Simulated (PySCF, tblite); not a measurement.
# C₆H₆O₃S₂: geometry, infrared bands and NMR shifts

Wanted: the infrared bands and NMR shifts of C₆H₆O₃S₂ (`O=S(=O)(O)c1ccc(S)cc1`), by calculation.

The runs use tblite 0.8.0 and PySCF 2.14.0, with density-fitted response routines of our own; the level of theory stands in each step. All values are computed, except where a source is named. Atoms are numbered from 0 throughout.

## Step 1: Starting geometry

17 atoms, charge 0, multiplicity 1; geometry from: force field or distance geometry start.

Bonds of the start (Å): O0–S1 1.51, S1–O2 1.50, S1–O3 1.67, S1–C4 1.76, C4–C5 1.39, C5–C6 1.41, C6–C7 1.39, C7–S8 1.80, C7–C9 1.39, C9–C10 1.38, C10–C4 1.39, O3–H11 1.00, C5–H12 1.10, C6–H13 1.08, S8–H14 1.42, C9–H15 1.09, C10–H16 1.07.

## Step 2: Optimising the geometry with GFN2-xTB

Job settings and geometry (Å):

```
{"job": {"kind": "relax", "xc": "GFN2-xTB", "basis": "xTB"}, "charge": 0, "multiplicity": 1}
O     -2.683600     1.213500    -1.645800
S     -2.438000     0.580600    -0.302100
O     -2.880600     1.567400     0.744200
O     -3.332900    -0.825800    -0.141300
C     -0.724400     0.202000    -0.125300
C     -0.116500     0.235300     1.123200
C      1.252800    -0.059500     1.237300
C      1.970300    -0.381600     0.087500
S      3.713300    -0.762300     0.298000
C      1.347900    -0.417000    -1.151200
C      0.002300    -0.121700    -1.264200
H     -3.130300    -1.288900     0.726400
H     -0.689800     0.492900     2.031000
H      1.724500    -0.037600     2.209100
H      4.444500     0.445100     0.437900
H      1.951500    -0.674800    -2.023200
H     -0.417900    -0.155500    -2.251500
```

Launch:

```sh
OMP_NUM_THREADS=1 python probes_run.py task.json out
```

One launch serves the whole session: the jobs run in the order shown.

What it wrote:

```text
step      E/eV     max force
  0    -939.95245    5.934
  1    -940.47302    1.441
  2    -940.57845    1.098
  3    -940.72583    0.892
  4    -940.76661    0.747
  5    -940.80795    0.429
  6    -940.82433    0.417
  7    -940.85059    0.582
  8    -940.87155    0.398
  9    -940.88727    0.308
 10    -940.89895    0.241
 11    -940.90875    0.267
 12    -940.91575    0.211
 13    -940.92048    0.179
 14    -940.92539    0.171
 15    -940.93044    0.198
 16    -940.93561    0.205
 17    -940.94022    0.265
 18    -940.94479    0.183
 19    -940.94859    0.144
 20    -940.95223    0.127
 21    -940.95478    0.137
 22    -940.95857    0.158
 23    -940.96244    0.198
 24    -940.96697    0.172
 25    -940.97053    0.203
 26    -940.97415    0.116
 27    -940.97773    0.157
 28    -940.98247    0.178
 29    -940.98676    0.216
 30    -940.99251    0.230
 31    -940.99880    0.310
 32    -941.00405    0.685
 33    -941.01539    0.352
 34    -941.02435    0.367
 35    -941.03408    0.435
 36    -941.04285    0.399
 37    -941.05468    0.266
 38    -941.06638    0.259
 39    -941.07718    0.192
 40    -941.08086    0.428
 41    -941.08843    0.162
 42    -941.09183    0.117
 43    -941.09731    0.158
 44    -941.09945    0.144
 45    -941.10318    0.116
 46    -941.10553    0.128
 47    -941.10795    0.100
 48    -941.10951    0.199
 49    -941.11066    0.099
 50    -941.11145    0.060
 51    -941.11239    0.066
 52    -941.11300    0.067
 53    -941.11389    0.072
 54    -941.11444    0.070
 55    -941.11487    0.047
 56    -941.11517    0.041
 57    -941.11543    0.032
 58    -941.11562    0.031
 59    -941.11577    0.028
 60    -941.11591    0.023
 61    -941.11606    0.034
 62    -941.11618    0.032
 63    -941.11628    0.028
 64    -941.11639    0.019
 65    -941.11652    0.020
 66    -941.11666    0.024
 67    -941.11679    0.026
 68    -941.11690    0.029
 69    -941.11703    0.031
 70    -941.11718    0.036
 71    -941.11735    0.052
 72    -941.11755    0.060
 73    -941.11779    0.057
 74    -941.11805    0.039
 75    -941.11827    0.027
 76    -941.11840    0.023
 77    -941.11849    0.021
 78    -941.11857    0.024
 79    -941.11869    0.026
 80    -941.11882    0.021
 81    -941.11892    0.019
 82    -941.11899    0.021
 83    -941.11908    0.024
 84    -941.11920    0.027
 85    -941.11934    0.024
 86    -941.11944    0.020
 87    -941.11952    0.020
 88    -941.11959    0.025
 89    -941.11968    0.025
 90    -941.11976    0.017
 91    -941.11980    0.013
 92    -941.11982    0.019
 93    -941.11984    0.022
 94    -941.11988    0.028
 95    -941.11994    0.029
 96    -941.12002    0.027
 97    -941.12010    0.021
 98    -941.12016    0.021
 99    -941.12020    0.019
100    -941.12024    0.016
101    -941.12027    0.026
102    -941.12035    0.035
103    -941.12042    0.035
104    -941.12049    0.023
105    -941.12056    0.013
106    -941.12059    0.013
107    -941.12060    0.010
108    -941.12063    0.033
109    -941.12066    0.012
110    -941.12070    0.007
```

Relaxation path: (not every step is listed)

```csv
step,energy from step 0 (eV),largest force (eV/Å)
0,0.0000,5.9341
1,-0.5206,1.4407
2,-0.6260,1.0980
3,-0.7734,0.8921
4,-0.8142,0.7474
5,-0.8555,0.4295
6,-0.8719,0.4168
7,-0.8981,0.5820
8,-0.9191,0.3975
17,-0.9878,0.2650
26,-1.0217,0.1156
35,-1.0816,0.4347
44,-1.1470,0.1438
53,-1.1614,0.0724
62,-1.1637,0.0320
71,-1.1649,0.0521
80,-1.1664,0.0205
89,-1.1672,0.0254
98,-1.1677,0.0210
105,-1.1681,0.0128
106,-1.1681,0.0128
107,-1.1681,0.0098
108,-1.1682,0.0333
109,-1.1682,0.0120
110,-1.1683,0.0073
```

Distances of close pairs at the start and the end, largest changes first:

| bond | before (Å) | after (Å) | change (Å) |
| --- | --- | --- | --- |
| S8–H14 | 1.418 | 1.333 | -0.085 |
| O0–S1 | 1.505 | 1.425 | -0.081 |
| S1–O2 | 1.505 | 1.433 | -0.072 |
| S1–O3 | 1.675 | 1.622 | -0.052 |
| O3–H11 | 1.004 | 0.958 | -0.046 |
| C7–S8 | 1.796 | 1.760 | -0.037 |
| C5–H12 | 1.104 | 1.078 | -0.026 |
| C5–C6 | 1.405 | 1.383 | -0.023 |

The next job starts from the end point, and lists it.

## Step 3: Vibrational analysis with GFN2-xTB

Job settings and geometry (Å):

```
{"job": {"kind": "ir", "xc": "GFN2-xTB", "basis": "xTB"}, "charge": 0, "multiplicity": 1}
O     -2.776708     0.991817    -1.546913
S     -2.406707     0.533432    -0.249836
O     -2.860269     1.248047     0.906121
O     -2.928818    -0.992579    -0.075069
C     -0.658405     0.262196    -0.174082
C     -0.013505     0.392122     1.037910
C      1.344498     0.143121     1.114311
C      2.035906    -0.239795    -0.032111
S      3.761916    -0.580115     0.004082
C      1.370334    -0.362892    -1.251443
C      0.014315    -0.109072    -1.320788
H     -3.497463    -1.048526     0.694432
H     -0.581621     0.698495     1.901230
H      1.863384     0.243843     2.056203
H      3.936090    -0.327162     1.301256
H      1.924233    -0.654504    -2.130202
H     -0.534179    -0.186398    -2.245009
```

What it wrote:

```text
mode    cm-1     km/mol
  1      31.2      0.53
  2      62.8      2.43
  3     110.3      2.43
  4     137.5     90.95
  5     166.7     21.25
  6     239.2     37.56
  7     244.2      5.13
  8     257.7      2.47
  9     327.6      1.57
 10     331.2      3.85
 11     369.2      0.18
 12     411.3     23.42
 13     433.4     55.04
 14     463.1    105.64
 15     484.8     50.53
 16     571.6    196.55
 17     596.5      0.30
 18     660.0      2.16
 19     712.5    285.90
 20     753.2    255.38
 21     800.0     29.30
 22     865.2     22.10
 23     867.5      1.07
 24     876.5    130.45
 25     908.5      0.05
 26     920.2      0.08
 27     986.9     19.59
 28    1088.2     98.37
 29    1110.9      7.55
 30    1121.2     51.88
 31    1147.4    370.10
 32    1182.6     64.22
 33    1244.4      1.66
 34    1287.3    446.97
 35    1330.3      0.59
 36    1392.4      9.38
 37    1436.9     11.05
 38    1563.1     92.03
 39    1584.8      4.57
 40    2421.8     85.27
 41    3081.8     14.60
 42    3101.6      7.53
 43    3112.8      2.79
 44    3119.1      1.84
 45    3605.7     75.09
```

Which atoms move in the most intense modes:

```csv
cm⁻¹,km/mol,atoms
463,105.6,"S8 25 %, O2 14 %, O0 14 %"
572,196.6,"S1 37 %, O0 12 %, S8 11 %, O2 11 %"
712,285.9,"O3 45 %, S1 27 %"
753,255.4,"S1 17 %, C9 12 %, C6 12 %, C7 12 %"
876,130.4,"H11 79 %, O3 15 %"
1088,98.4,"H12 20 %, H16 17 %, C7 15 %, C4 11 %"
1147,370.1,"H12 17 %, O2 16 %, S1 14 %, O0 12 %"
1287,447.0,"S1 44 %, O0 33 %, O2 22 %"
```

## Step 4: Shielding tensors: PBE0/pcSseg-1

Settings changed since step 3:

```diff
@@ -1,2 +1,2 @@
-{"job": {"kind": "ir", "xc": "GFN2-xTB", "basis": "xTB"}, "charge": 0, "multiplicity": 1}
+{"job": {"kind": "nmr", "xc": "PBE0", "basis": "pcSseg-1"}, "charge": 0, "multiplicity": 1}
 O     -2.776708     0.991817    -1.546913
```

Method: GIAO PBE0/pcSseg-1 NMR shielding, non-relativistic, gas phase.

What it wrote:

```text
coarse grid: 16744 points
cycle   1  E = -1252.9977297963  dE =  2.897e+00  |g| = 1.228e+00  |ddm| = 4.572e+00
cycle   2  E = -1252.4953295190  dE =  5.024e-01  |g| = 2.091e+00  |ddm| = 3.193e+00
cycle   3  E = -1253.2522455568  dE = -7.569e-01  |g| = 2.745e-01  |ddm| = 2.327e+00
cycle   4  E = -1253.2666823308  dE = -1.444e-02  |g| = 9.825e-02  |ddm| = 3.521e-01
cycle   5  E = -1253.2685489219  dE = -1.867e-03  |g| = 2.900e-02  |ddm| = 1.016e-01
cycle   6  E = -1253.2687515321  dE = -2.026e-04  |g| = 9.200e-03  |ddm| = 3.978e-02
cycle   7  E = -1253.2687714106  dE = -1.988e-05  |g| = 2.530e-03  |ddm| = 1.127e-02
cycle   8  E = -1253.2687725788  dE = -1.168e-06  |g| = 8.091e-04  |ddm| = 2.731e-03
final grid: 156600 points
cycle   9  E = -1253.3692676897  dE = -3.340e-05  |g| = 1.217e-02  |ddm| = 5.563e-02
cycle  10  E = -1253.3692328363  dE =  3.485e-05  |g| = 1.733e-02  |ddm| = 3.273e-02
cycle  11  E = -1253.3692998424  dE = -6.701e-05  |g| = 1.976e-03  |ddm| = 2.039e-02
cycle  12  E = -1253.3693005880  dE = -7.456e-07  |g| = 5.230e-04  |ddm| = 2.241e-03
cycle  13  E = -1253.3693006425  dE = -5.449e-08  |g| = 1.658e-04  |ddm| = 6.352e-04
cycle  14  E = -1253.3693006484  dE = -5.855e-09  |g| = 4.763e-05  |ddm| = 1.933e-04
cycle  15  E = -1253.3693006489  dE = -4.925e-10  |g| = 1.333e-05  |ddm| = 5.683e-05
converged SCF energy = -1253.3693006489

GIAO shielding tensors (ppm)
atom      isotropic    diamagn.    paramagn.     s11        s22        s33       span
  0 O      111.331     399.353    -288.022     73.255    111.292    149.447     76.191
  1 S      195.404    1049.097    -853.692     40.093    160.002    386.117    346.023
  2 O      122.922     401.791    -278.868     71.818    141.451    155.498     83.680
  3 O      114.992     392.942    -277.949     26.185     46.649    272.144    245.959
  4 C       45.612     273.528    -227.916    -28.699     31.719    133.817    162.517
  5 C       54.763     252.425    -197.662    -43.146     30.170    177.265    220.411
  6 C       55.203     254.544    -199.341    -42.248     55.668    152.190    194.438
  7 C       35.640     264.017    -228.377    -56.463      7.649    155.735    212.199
  8 S      491.398    1053.517    -562.119    300.856    391.764    781.575    480.719
  9 C       56.801     252.245    -195.443    -43.549     43.804    170.149    213.698
 10 C       53.695     250.931    -197.236    -46.017     27.677    179.425    225.443
 11 H       27.004      29.429      -2.425     22.027     22.718     36.268     14.240
 12 H       23.798      34.155     -10.357     19.318     23.062     29.014      9.696
 13 H       24.315      34.034      -9.719     19.736     24.050     29.158      9.422
 14 H       27.787      29.063      -1.276     20.777     27.081     35.504     14.727
 15 H       24.193      31.436      -7.243     19.731     23.864     28.984      9.253
 16 H       23.697      32.726      -9.029     19.325     23.018     28.749      9.424
```

Wall time 88 s (1 thread of Intel Xeon Platinum 8259CL at 2.50GHz, shared host); peak memory 1.1 GiB.

Shifts follow as δ = σ(reference) − σ, with reference shieldings (ppm) from runs at the same level and on the same kind of geometry: ¹H TMS 31.72, ¹³C TMS 186.9, ¹⁷O H2O 336.1, ³³S CS2 504. The references are single molecules in the gas phase, so shifts against H2O, NH3 or PH3 are not on the usual liquid scales. Atoms listed in one row are averaged.

| atoms | environment | σ (ppm) | δ (ppm) | δ scaled to CDCl3 |
| --- | --- | --- | --- | --- |
| C7 | aromatic carbon bearing sulfur | 35.6 | 151.3 | 141.3 |
| C4 | aromatic carbon bearing sulfur | 45.6 | 141.3 | 131.6 |
| C5, C10 | aromatic CH | 54.2 | 132.7 | 127.6 |
| C6, C9 | aromatic CH | 56.0 | 130.9 | 125.9 |
| H12, H16 | hydrogen on an aromatic CH | 23.75 | 7.97 | 7.62 |
| H13, H15 | hydrogen on an aromatic CH | 24.25 | 7.46 | 7.14 |
| H11 | hydrogen on an oxygen bonded to S | 27.00 | 4.71 | – |
| H14 | hydrogen on a thiol sulfur | 27.79 | 3.93 | – |
| O3 | oxygen bonded to S, H | 115.0 | 221.1 | – |
| O0, O2 | S=O oxygen | 117.1 | 219.0 | – |
| S1 | sulfonyl sulfur | 195 | 308 | – |
| S8 | thiol sulfur | 491 | 12 | – |

The scaled column applies a straight-line fit of computed shieldings to shifts measured in CDCl3, with any fitted terms for Cl, Br or S neighbours (root-mean-square error 0.16 ppm for H, 1.9 ppm for C).

The run also stored atomic charges by several schemes (e):

```csv
atoms,Mulliken,IAO,Hirshfeld,ESP fit
"O0, O2",-0.51,-0.87,-0.30,-0.50
S1,1.33,2.17,0.56,1.05
O3,-0.46,-0.73,-0.22,-0.58
C4,-0.55,-0.26,-0.04,0.09
"C5, C10",0.07,-0.12,-0.03,-0.29
"C6, C9",0.02,-0.16,-0.05,0.04
C7,-0.35,-0.08,0.00,-0.19
S8,0.05,0.04,0.00,-0.20
```

Mayer bond orders: O0–S1 1.83, S1–O2 1.76, S1–O3 0.96, S1–C4 0.93, C4–C5 1.37, C5–C6 1.45, C6–C7 1.34, C7–S8 1.12, C7–C9 1.35, C9–C10 1.46, C10–C4 1.36.

Ring of atoms C4, C5, C6, C7, C9, C10: NICS(0) -8.7, NICS(1) -10.7, NICS(1)zz -25.2 ppm.

## Step 5: What came out

| quantity | value |
| --- | --- |
| strongest single infrared mode (GFN2-xTB) | 1287 cm⁻¹, 447 km/mol |
| zero-point energy (GFN2-xTB) | 67.9 kcal/mol |
| ¹³C shifts against TMS (PBE0/pcSseg-1) | 151.3, 141.3, 132.7, 130.9 ppm |
| ¹H shifts against TMS (PBE0/pcSseg-1) | 7.97, 7.46, 4.71, 3.93 ppm |
| ¹⁷O shifts against H2O (PBE0/pcSseg-1) | 221.1, 219.0 ppm |
| ³³S shifts against CS2 (PBE0/pcSseg-1) | 308, 12 ppm |

What this shows: The optimisation took 110 steps and gained 1.168 eV; among the bonded pairs, S8–H14 changed most, from 1.418 to 1.333 Å. All 45 modes are real, so the xTB geometry is a minimum. The strongest single mode, at 1287 cm⁻¹, moves mainly S1 and O0. Unscaled tight-binding wavenumbers are off by several per cent, some by more. Its intensities can rank the bands wrongly. At PBE0/pcSseg-1: The widest tensor belongs to S8: span 481 ppm, with a paramagnetic part of -562 ppm. NICS(1)zz of -25 ppm above the planar ring from C4 marks a diatropic (aromatic) ring current.
